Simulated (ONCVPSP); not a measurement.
**An ONCV potential for Pt, from input to tests**

Do these settings give a usable potential? It is generated, then checked for transferability, scattering, ghosts and hardness.

Method: ONCVPSP 4.0.1, PBE, scalar-relativistic.

**1. The atom and the settings**

Typed settings, in words:

```json
{"element": "platinum (Pt, Z = 78)", "type": "optimised norm-conserving Vanderbilt (ONCV)", "frozen core": "[Kr] 4d10 4f14", "valence charge": "18", "reference configuration": "5s2 5p6 5d9 6s1", "partial waves": "5s+6s: rc 1.50 bohr, ncon 4, nbas 7, qcut 8.7 1/bohr, 2 projectors; 5p: rc 1.20 bohr, ncon 4, nbas 8, qcut 7.1 1/bohr, 2 projectors, debl 2.7 Ha; 5d: rc 2.00 bohr, ncon 4, nbas 9, qcut 6.2 1/bohr, 3 projectors, debl 1.9 Ha", "local potential": "polynomial inside 0.75 bohr (lpopt 5, dvloc0 0 Ha)", "core correction": "not asked for"}
```

The outer shells as boxes (Hund's rule for the drawing; the calculation is spin-unpolarised):

```
[Kr] core
4d [↑↓][↑↓][↑↓][↑↓][↑↓]
4f [↑↓][↑↓][↑↓][↑↓][↑↓][↑↓][↑↓]
5s [↑↓]
5p [↑↓][↑↓][↑↓]
5d [↑↓][↑↓][↑↓][↑↓][↑ ]
6s [↑ ]
```

The nodes and maxima of the atom's own shells, from an earlier all-electron run, set the scale for the radii.

All-electron outer shells of the reference configuration (PBE, scalar-relativistic, ld1.x):

| shell | level (eV) | outermost node (bohr) | outermost maximum (bohr) |
| --- | --- | --- | --- |
| 5s | -101.82 | 0.49 | 0.87 |
| 4f | -70.08 | – | 0.38 |
| 5p | -56.02 | 0.53 | 0.98 |
| 5d | -6.14 | 0.57 | 1.26 |
| 6s | -5.66 | 1.14 | 2.38 |
| 6p | -0.84 | 1.36 | 3.69 |

**2. The generation run**

Input file Pt.dat:

```
# ATOM AND REFERENCE CONFIGURATION
# atsym  z   nc   nv     iexc    psfile
  Pt 78.00   10    4        4      upf
#
#   n    l    f
    1    0    2.00
    2    0    2.00
    2    1    6.00
    3    0    2.00
    3    1    6.00
    3    2   10.00
    4    0    2.00
    4    1    6.00
    4    2   10.00
    4    3   14.00
    5    0    2.00
    5    1    6.00
    5    2    9.00
    6    0    1.00
#
# PSEUDOPOTENTIAL AND OPTIMIZATION
# lmax
    2
#
#   l,   rc,      ep,       ncon, nbas, qcut
    0    1.50    0.00    4    7    8.70
    1    1.20    0.00    4    8    7.10
    2    2.00    0.00    4    9    6.20
#
# LOCAL POTENTIAL
# lloc, lpopt,  rc(5),   dvloc0
    4    5    0.75    0.00
#
# VANDERBILT-KLEINMAN-BYLANDER PROJECTORs
# l, nproj, debl
    0    2    2.40
    1    2    2.70
    2    3    1.90
#
# MODEL CORE CHARGE
# icmod, fcfact, rcfact
    0    0.00    0.00
#
# LOG DERIVATIVE ANALYSIS
# epsh1, epsh2, depsh
   -5.00    5.00    0.04
#
# OUTPUT GRID
# rlmax, drl
    6.00    0.01
#
# TEST CONFIGURATIONS
# ncnf
    4
# nvcnf
#   n    l    f
    4
    5    0    2.00
    5    1    6.00
    5    2    9.00
    6    0    0.00
#
    4
    5    0    2.00
    5    1    6.00
    5    2    8.00
    6    0    0.00
#
    4
    5    0    2.00
    5    1    6.00
    5    2    7.00
    6    0    0.00
#
    4
    5    0    2.00
    5    1    5.00
    5    2    9.00
    6    0    1.00
#
```

Started as:

```bash
$ oncvpsp.x < Pt.dat > Pt.out
```

The output, Pt.out (without the consistency checks and plot data):

```text
ONCVPSP  (Optimized Norm-Conservinng Vanderbilt PSeudopotential)
scalar-relativistic version 4.0.1

#   n    l    f        energy (Ha)
    1    0    2.00    -2.8825898E+03
    2    0    2.00    -5.0638549E+02
    2    1    6.00    -4.3878888E+02
    3    0    2.00    -1.1894639E+02
    3    1    6.00    -9.9265241E+01
    3    2   10.00    -7.7944108E+01
    4    0    2.00    -2.5560096E+01
    4    1    6.00    -1.9107263E+01
    4    2   10.00    -1.1275922E+01
    4    3   14.00    -2.5752918E+00
    5    0    2.00    -3.7417935E+00
    5    1    6.00    -2.0586542E+00
    5    2    9.00    -2.2568882E-01
    6    0    1.00    -2.0797764E-01

Reference configufation results
  iterations    29
  all-electron total energy (Ha)   -1.84135155D+04

Begin loop to  construct optimized pseudo wave functions
and semi-local pseudopoentials for all angular momenta

Calculating optimized projector #   1

 for l=   0

    Fraction of norm inside rc  0.946519
    Optimizing pswf for qcut=   8.70 a_B^-1,  ecut=  37.81 Ha
    Residual kinetic energy error=  1.94D-06 Ha

    Energy error per electron        Cutoff
         Ha          eV             Ha
         0.01000     0.27211       21.83
         0.00100     0.02721       27.44
         0.00010     0.00272       31.77
         0.00001     0.00027       35.07

Calculating optimized projector #   2

 for l=   0

    Fraction of norm inside rc  0.054234
    Optimizing pswf for qcut=   8.70 a_B^-1,  ecut=  37.81 Ha
    Residual kinetic energy error=  2.53D-06 Ha

    Energy error per electron        Cutoff
         Ha          eV             Ha
         0.01000     0.27211       18.10
         0.00100     0.02721       25.49
         0.00010     0.00272       31.00
         0.00001     0.00027       35.26

   Wellstate for l =  1  n =  6
     eigenvalue =   0.6413
     asymptotic potential =   1.1413
     half-point radius =  2.5939

Calculating optimized projector #   1

 for l=   1

    Fraction of norm inside rc  0.645692
    Optimizing pswf for qcut=   7.09 a_B^-1,  ecut=  25.17 Ha
    Residual kinetic energy error=  6.57D-03 Ha

    Energy error per electron        Cutoff
         Ha          eV             Ha
         0.01000     0.27211       22.92
         0.00100     0.02721      108.68
         0.00010     0.00272      142.52
         0.00001     0.00027      189.23

Calculating optimized projector #   2

 for l=   1

    Fraction of norm inside rc  0.084813
    Optimizing pswf for qcut=   7.09 a_B^-1,  ecut=  25.17 Ha
    Residual kinetic energy error=  2.61D-03 Ha

    Energy error per electron        Cutoff
         Ha          eV             Ha
         0.01000     0.27211       17.42
         0.00100     0.02721       30.09
         0.00010     0.00272       84.06
         0.00001     0.00027      175.42

   Wellstate for l =  2  n =  7
     eigenvalue =   1.6743
     asymptotic potential =   2.1743
     half-point radius =  4.3889

   Wellstate for l =  2  n =  8
     eigenvalue =   3.5743
     asymptotic potential =   4.0743
     half-point radius =  4.0244

Calculating optimized projector #   1

 for l=   2

    Fraction of norm inside rc  0.727413
    Optimizing pswf for qcut=   6.19 a_B^-1,  ecut=  19.17 Ha
    Residual kinetic energy error=  7.39D-05 Ha

    Energy error per electron        Cutoff
         Ha          eV             Ha
         0.01000     0.27211       12.99
         0.00100     0.02721       16.06
         0.00010     0.00272       19.41
         0.00001     0.00027       62.12

Calculating optimized projector #   2

 for l=   2

    Fraction of norm inside rc  0.103536
    Optimizing pswf for qcut=   6.19 a_B^-1,  ecut=  19.17 Ha
    Residual kinetic energy error=  1.23D-04 Ha

    Energy error per electron        Cutoff
         Ha          eV             Ha
         0.01000     0.27211       12.96
         0.00100     0.02721       16.44
         0.00010     0.00272       19.85
         0.00001     0.00027       39.37

Calculating optimized projector #   3

 for l=   2

    Fraction of norm inside rc  0.128601
    Optimizing pswf for qcut=   6.19 a_B^-1,  ecut=  19.17 Ha
    Residual kinetic energy error=  5.55D-04 Ha

    Energy error per electron        Cutoff
         Ha          eV             Ha
         0.01000     0.27211       14.93
         0.00100     0.02721       18.43
         0.00010     0.00272       23.30
         0.00001     0.00027       44.07

Construct Vanderbilt / Kleinmman-Bylander projectors

B matrix Hermiticity error, ll=   0
   1   2    5.8025E-04

  Orthonormal projector coefficients  2.8492E+01  2.5967E+00

B matrix Hermiticity error, ll=   1
   1   2    5.6126E-04

  Orthonormal projector coefficients  2.4618E+01  3.9300E+00

B matrix Hermiticity error, ll=   2
   1   2   -1.9833E-04
   1   3    3.4309E-04
   2   3    1.2946E-04

  Orthonormal projector coefficients -4.5837E+01  6.6864E+00 -1.3870E+00

Pseudoatom total energy -119.741814

Diagnostic tests using Vanderbilt-Kleinman-Bylander pseudopotentials
  1 or more projectors used as specified by nproj input data

   l    rcore       rmatch      e in        delta e   norm test  slope test

   0   1.5028013   1.5484296  -3.7417935   0.0000089   1.0002892   1.0002776
   0   1.5028013   1.5484296  -0.2079776   0.0000072   1.0000587   1.0000456

   1   1.2044153   1.2409840  -2.0586542  -0.0000393   1.0001962   1.0002323
   1   1.2044153   1.2409840   0.6413458  -0.0000194   1.0006530   1.0006530

   2   2.0026480   2.0634527  -0.2256888  -0.0000025   1.0001115   1.0001165
   2   2.0026480   2.0634527   1.6743112   0.0000385   1.0002512   1.0002512
   2   2.0026480   2.0634527   3.5743112   0.0000731   1.0003600   1.0003600

 Testing for bound ghosts
   n   l    E NL Schr. Eq   E Basis Diag.   E Cutoff

       0                      -14.058317     84.37  WARNING - GHOST(-)
   1   0       -3.741785       -3.741763     84.37
   2   0       -0.207970       -0.134290     84.37

   2   1       -2.058693       -2.058294    208.48

       2                      -40.480075    138.27  WARNING - GHOST(-)
   3   2       -0.225691       -0.224707    138.27

 Testing for highly-localized positive-energy ghosts
       l    <radius>/rc     E Basis Diag.   E Cutoff

       1        0.300790        4.575460    208.48  WARNING - GHOST(+)

Test configuration 0

   n   l     f        eae           eps        diff
   1   0  2.0000-2882.58977367
   2   0  2.0000 -506.38549181
   2   1  6.0000 -438.78887724
   3   0  2.0000 -118.94638657
   3   1  6.0000  -99.26524108
   3   2 10.0000  -77.94410828
   4   0  2.0000  -25.56009571
   4   1  6.0000  -19.10726267
   4   2 10.0000  -11.27592159
   4   3 14.0000   -2.57529182
   5   0  2.0000   -3.74179352   -3.74178466    8.86D-06
   5   1  6.0000   -2.05865417   -2.05869350   -3.93D-05
   5   2  9.0000   -0.22568882   -0.22569128   -2.46D-06
   6   0  1.0000   -0.20797764   -0.20797041    7.23D-06

    Total energies and differences
      AE_ref= -1.84135155D+04  AE_tst= -1.84135155D+04  dif=  0.00D+00
      PS_ref= -1.19741814D+02  PS_tst= -1.19741814D+02  dif= -8.53D-14
      PSP excitation error=  8.53D-14

Test configuration 1

   n   l     f        eae           eps        diff
   1   0  2.0000-2882.89240984
   2   0  2.0000 -506.68531004
   2   1  6.0000 -439.08875233
   3   0  2.0000 -119.24688898
   3   1  6.0000  -99.56574982
   3   2 10.0000  -78.24436605
   4   0  2.0000  -25.86106209
   4   1  6.0000  -19.40820667
   4   2 10.0000  -11.57675623
   4   3 14.0000   -2.87621042
   5   0  2.0000   -4.04436786   -4.04509963   -7.32D-04
   5   1  6.0000   -2.36315234   -2.36347732   -3.25D-04
   5   2  9.0000   -0.52566799   -0.52568875   -2.08D-05

    Total energies and differences
      AE_ref= -1.84135155D+04  AE_tst= -1.84131776D+04  dif=  3.38D-01
      PS_ref= -1.19741814D+02  PS_tst= -1.19403820D+02  dif=  3.38D-01
      PSP excitation error= -1.10D-04

Test configuration 2

   n   l     f        eae           eps        diff
   1   0  2.0000-2883.36447650
   2   0  2.0000 -507.15873813
   2   1  6.0000 -439.56215014
   3   0  2.0000 -119.71931376
   3   1  6.0000 -100.03816843
   3   2 10.0000  -78.71701409
   4   0  2.0000  -26.33295258
   4   1  6.0000  -19.88008133
   4   2 10.0000  -12.04865177
   4   3 14.0000   -3.34775115
   5   0  2.0000   -4.51160619   -4.51218900   -5.83D-04
   5   1  6.0000   -2.82397749   -2.82434183   -3.64D-04
   5   2  8.0000   -0.95099938   -0.95092448    7.49D-05

    Total energies and differences
      AE_ref= -1.84135155D+04  AE_tst= -1.84124439D+04  dif=  1.07D+00
      PS_ref= -1.19741814D+02  PS_tst= -1.18670003D+02  dif=  1.07D+00
      PSP excitation error= -1.87D-04

Test configuration 3

   n   l     f        eae           eps        diff
   1   0  2.0000-2883.90083496
   2   0  2.0000 -507.69692379
   2   1  6.0000 -440.10034570
   3   0  2.0000 -120.25504433
   3   1  6.0000 -100.57389057
   3   2 10.0000  -79.25320425
   4   0  2.0000  -26.86717748
   4   1  6.0000  -20.41421329
   4   2 10.0000  -12.58272502
   4   3 14.0000   -3.88099001
   5   0  2.0000   -5.03602414   -5.03645165   -4.28D-04
   5   1  6.0000   -3.33861310   -3.33897389   -3.61D-04
   5   2  7.0000   -1.42458938   -1.42415771    4.32D-04

    Total energies and differences
      AE_ref= -1.84135155D+04  AE_tst= -1.84112599D+04  dif=  2.26D+00
      PS_ref= -1.19741814D+02  PS_tst= -1.17486034D+02  dif=  2.26D+00
      PSP excitation error= -2.04D-04

Test configuration 4

   n   l     f        eae           eps        diff
   1   0  2.0000-2883.14284124
   2   0  2.0000 -506.91575115
   2   1  6.0000 -439.32083891
   3   0  2.0000 -119.46997903
   3   1  6.0000  -99.78903186
   3   2 10.0000  -78.46727417
   4   0  2.0000  -26.08263989
   4   1  6.0000  -19.62970963
   4   2 10.0000  -11.79744260
   4   3 14.0000   -3.09326715
   5   0  2.0000   -4.22890375   -4.23683888   -7.94D-03
   5   1  5.0000   -2.52888341   -2.53308178   -4.20D-03
   5   2  9.0000   -0.63996220   -0.63994255    1.96D-05
   6   0  1.0000   -0.52059887   -0.52094463   -3.46D-04

    Total energies and differences
      AE_ref= -1.84135155D+04  AE_tst= -1.84112315D+04  dif=  2.28D+00
      PS_ref= -1.19741814D+02  PS_tst= -1.17453116D+02  dif=  2.29D+00
      PSP excitation error= -4.67D-03
```

Wall time 5.3 s (1 thread, shared host).

Partial waves on a coarse radial grid (AE all-electron, PS pseudo):

```
r (bohr)    5p AE   5p PS
   0.100   0.2588  0.0233
   0.200   0.1051  0.0878
   0.300  -0.5168  0.1875
   0.400  -0.5251  0.3235
   0.500  -0.1244  0.4886
   0.600   0.3510  0.6605
   0.700   0.7327  0.8193
   0.800   0.9762  0.9577
   0.900   1.0939  1.0612
   1.000   1.1160  1.1029
   1.100   1.0741  1.0727
   1.200   0.9942  0.9940
   1.300   0.8953  0.8951
   1.400   0.7903  0.7901
   1.500   0.6873  0.6872
   1.600   0.5911  0.5910
   1.700   0.5039  0.5038
   1.800   0.4267  0.4266
   1.900   0.3594  0.3593
   2.000   0.3014  0.3013
   2.100   0.2518  0.2518
   2.200   0.2098  0.2098
   2.300   0.1744  0.1744
   2.400   0.1447  0.1446
   2.500   0.1198  0.1198
   2.600   0.0991  0.0990
```

**3. The configuration tests of the same run**

The tests as a table, with energies relative to 5s2 5p6 5d9 6s1.

| valence configuration | charge | ΔE all-electron (eV) | error AE − PS (meV) |
| --- | --- | --- | --- |
| 5s2 5p6 5d9 6s0 | +1 | 9.194 | -3.0 |
| 5s2 5p6 5d8 6s0 | +2 | 29.160 | -5.1 |
| 5s2 5p6 5d7 6s0 | +3 | 61.377 | -5.6 |
| 5s2 5p5 5d9 6s1 | +1 | 62.152 | -127 |

**4. Does it scatter like the atom?**

Taken from the files of the generation run. The phase is arctan(r·R′/R) of the radial function R, unwrapped, with energies in Ha. A pole is an energy at which the radial function vanishes at the test radius. The pseudo phase is shifted by a multiple of π to meet the all-electron one at the reference energy. Levels narrower than the energy grid can be missing from the poles. The last column is the largest difference on the grid between −0.5 and +0.5 Ha.

```tsv
channel	radius (bohr)	reference (Ha)	poles AE	poles PS	window around the reference with phases within 0.05 rad (Ha)	largest difference near zero (rad)
s	1.52	-0.21	-3.16	-3.16	the whole range	0.000
p	1.22	-2.06	1.57	1.57, 4.63	below 4.4	0.000
d	2.03	-0.23	0.41	0.41	the whole range	0.000
```

Phases (rad) along the scan:

| E (Ha) | d AE | d PS | p AE | p PS |
| --- | --- | --- | --- | --- |
| -4.96 | 1.381 | 1.381 | 0.712 | 0.710 |
| -4.48 | 1.368 | 1.369 | 0.473 | 0.472 |
| -4.00 | 1.353 | 1.353 | 0.121 | 0.120 |
| -3.52 | 1.333 | 1.333 | -0.311 | -0.311 |
| -3.04 | 1.308 | 1.308 | -0.693 | -0.693 |
| -2.56 | 1.272 | 1.272 | -0.961 | -0.961 |
| -2.08 | 1.217 | 1.217 | -1.136 | -1.136 |
| -1.60 | 1.118 | 1.118 | -1.255 | -1.255 |
| -1.12 | 0.880 | 0.880 | -1.339 | -1.339 |
| -0.64 | -0.081 | -0.081 | -1.402 | -1.402 |
| -0.16 | -1.236 | -1.236 | -1.451 | -1.451 |
| 0.32 | -1.539 | -1.539 | -1.491 | -1.491 |
| 0.80 | -1.686 | -1.686 | -1.525 | -1.525 |
| 1.28 | -1.818 | -1.818 | -1.555 | -1.555 |
| 1.76 | -2.013 | -2.013 | -1.581 | -1.581 |
| 2.24 | -2.478 | -2.478 | -1.606 | -1.606 |
| 2.72 | -3.565 | -3.565 | -1.629 | -1.630 |
| 3.20 | -4.197 | -4.197 | -1.652 | -1.653 |
| 3.68 | -4.420 | -4.420 | -1.675 | -1.679 |
| 4.16 | -4.527 | -4.527 | -1.698 | -1.713 |
| 4.64 | -4.592 | -4.592 | -1.724 | -4.744 |

**5. Plane-wave cutoff and ghosts**

From the same output: the cutoffs (Ha) at which the residual kinetic energy of the hardest occupied pseudo-wave falls to 1 and 0.1 mHa per electron are 109 Ha and 143 Ha.

The program's own ghost test: GHOST(-) flagged for s at -382.5 eV, d at -1101.5 eV; GHOST(+) flagged for p at 124.5 eV.

Cutoff (Ha) at which the first wave of each channel reaches a given error (Ha per electron):

| error | s | p | d |
| --- | --- | --- | --- |
| 1.0e-02 | 21.8 | 22.9 | 13.0 |
| 3.2e-03 | 24.9 | 41.9 | 14.6 |
| 1.0e-03 | 27.4 | 108.7 | 16.1 |
| 3.2e-04 | 29.7 | 131.0 | 17.4 |
| 1.0e-04 | 31.8 | 142.5 | 19.4 |
| 3.2e-05 | 33.4 | 152.5 | 27.0 |
| 1.0e-05 | 35.1 | 189.2 | 62.1 |

**6. Summary of results**

| quantity | value |
| --- | --- |
| cutoffs for 1 and 0.1 mHa per electron, occupied waves | 109 Ha and 143 Ha |
| bound ghosts | s at -382.55 eV, d at -1101.52 eV |
| GHOST(+) flags | p at 125 eV |
| largest test error (AE − PS) | -127 meV, for 5s2 5p5 5d9 6s1 |
| largest phase difference near zero energy, channels read | 0.000 rad |

In words: It has a bound ghost (s, d), a state that the atom doesn't have, and that rules the file out. The worst unpolarised test, 5s2 5p5 5d9 6s1, is off by 127 meV on 62.2 eV; by total energies transferability rates as fair for so large an energy. That test lies far up in energy; among those under 40 eV, nearer to bonding, the largest error is 5.1 meV. It counts as very hard, with 109 Ha needed at the looser tolerance. At the looser tolerance the 5p wave is the slowest; 5s needs 27 Ha. Near zero energy the phases of the channels with partial waves agree within 0.001 rad. The program also flags highly localised states, GHOST(+) (p). These are tests on the free atom; a crystal test is still owed.
